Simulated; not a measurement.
# Pr3Mo: from a guess to a relaxed structure

Where does this trial cell of Pr3Mo go when cell and atoms are let free?

Program: an electronic-structure code. Level of theory: DFT PBE, scalar-relativistic, plane waves, PAW; 4f electrons in the core of a trivalent norm-conserving potential. These are calculated values, not measurements.

## (1) The system as given

Symmetry: Pm-3m, No. 221, cubic system. Conventional cell: a = 5.005 Å, b = 5.005 Å, c = 5.005 Å, α = 90.00°, β = 90.00°, γ = 90.00°. Around Pr (site symmetry 4/mmm) lie 2 Mo at 2.50 Å. Mo (site symmetry m-3m) is surrounded by 6 Pr at 2.50 Å.

Structure file:

```cif
data_structure
_symmetry_space_group_name_H-M 'P 1'
_symmetry_Int_Tables_number 1
_cell_length_a 5.0052
_cell_length_b 5.0052
_cell_length_c 5.0052
_cell_angle_alpha 90.000
_cell_angle_beta 90.000
_cell_angle_gamma 90.000
_cell_volume 125.39
loop_
_atom_site_label
_atom_site_type_symbol
_atom_site_fract_x
_atom_site_fract_y
_atom_site_fract_z
_atom_site_occupancy
Pr1 Pr 0.00000 0.50000 0.50000 1
Pr2 Pr 0.50000 0.00000 0.50000 1
Pr3 Pr 0.50000 0.50000 0.00000 1
Mo1 Mo 0.50000 0.50000 0.50000 1
```

A structure generator made this guess: random cell by space group and Wyckoff sites (Pm-3m, No. 221). Its size is a rough estimate.

## (2) A first look at the guess

Input file input.yaml:

```yaml
crystal:
  lattice:
    - [5.00517793, 0.0, 0.0]
    - [0.0, 5.00517793, 0.0]
    - [0.0, 0.0, 5.00517793]
  atoms:
    - { symbol: Pr, position: [0.0, 0.5, 0.5] }
    - { symbol: Pr, position: [0.5, 0.0, 0.5] }
    - { symbol: Pr, position: [0.5, 0.5, 0.0] }
    - { symbol: Mo, position: [0.5, 0.5, 0.5] }
basis:
  ecutwfc: 660
kpoints:
  mp_grid: { grid: [4, 4, 4] }
hamiltonian:
  xc: pbe
  pseudopotentials:
    kind: paw
    paw: { Pr: "pseudopotentials/pbe/nc/lanthanide_3plus/Pr.nc.paw" }
scf:
  occupations: { method: gaussian, width: 0.1 }
  lower_state_search: "off"
output:
  forces: true
  stress: true
  eigenvalues: true
```

Command:

```
dft run input.yaml --threads 1 --pin off --max-ram 2560MiB --backend cpu --events-out ev --progress --plain --runs-dir out
```

Log, shortened:

```text
Warning: RAYON_NUM_THREADS=1 ignored (pool sized by the plan → 1); use --threads N
Pr: read from a norm-conserving record beside PAW files; such a site has no one-centre terms, and under a hybrid no exact exchange with its core (scaled_semilocal), whatever hamiltonian.pseudopotentials.frozen_core_exchange says
[...]
Pseudopotentials: kind: paw
Pseudopotential: Pr, nc, valence charge 11, recommended cutoff 653.07327 eV (normal), <dir>
Pseudopotential: Mo, paw, valence charge 14, recommended cutoff 420 eV (normal), Mo.paw
Functional definition: PBE
[...]
Crystal: 4 atoms, lattice volume = 125.389 Å³
Basis set: ecut = 660 eV, 4801 PW (Γ), exchange–correlation on 90×90×90 points (8 copies of the dense FFT grid, shifted against one another)
[...]
SCF converged after 9 iterations
Free energy (F): -7957.973025 eV
[...]
E sigma→0 (E₀):  -7957.961937 eV
Entropy (-TS):   -0.022176 eV (-5.544 meV/atom)
Fermi energy:    11.490660 eV
[...]
--- Forces (eV/Å), atoms counted from 1 ---
  atom   1  Pr     0.00000000     0.00000000    -0.00000000
  atom   2  Pr     0.00000000    -0.00000000     0.00000000
  atom   3  Pr     0.00000000     0.00000000     0.00000000
  atom   4  Mo     0.00000000    -0.00000000     0.00000000
[...]
--- Stress (GPa, compression-positive) ---
       24.414913       0.000000       0.000000
       -0.000000      24.414913       0.000000
       -0.000000       0.000000      24.414913
  P = ⅓ Tr σ = 24.4149 GPa (244.149 kbar)
--- Band table (eV; the first three rows and the last of 10) ---
[...]
```

Run time: 8.7 s. Hardware: 1 thread of AMD EPYC (Zen 3), shared host; peak memory 0.43 GiB.

The probe gives pressure 24.4 GPa, largest force 0.00 eV/Å, gap on this mesh none (metal). A guess like this is first relaxed loosely on the coarse mesh.

(Part 1 of 3 ends here.)
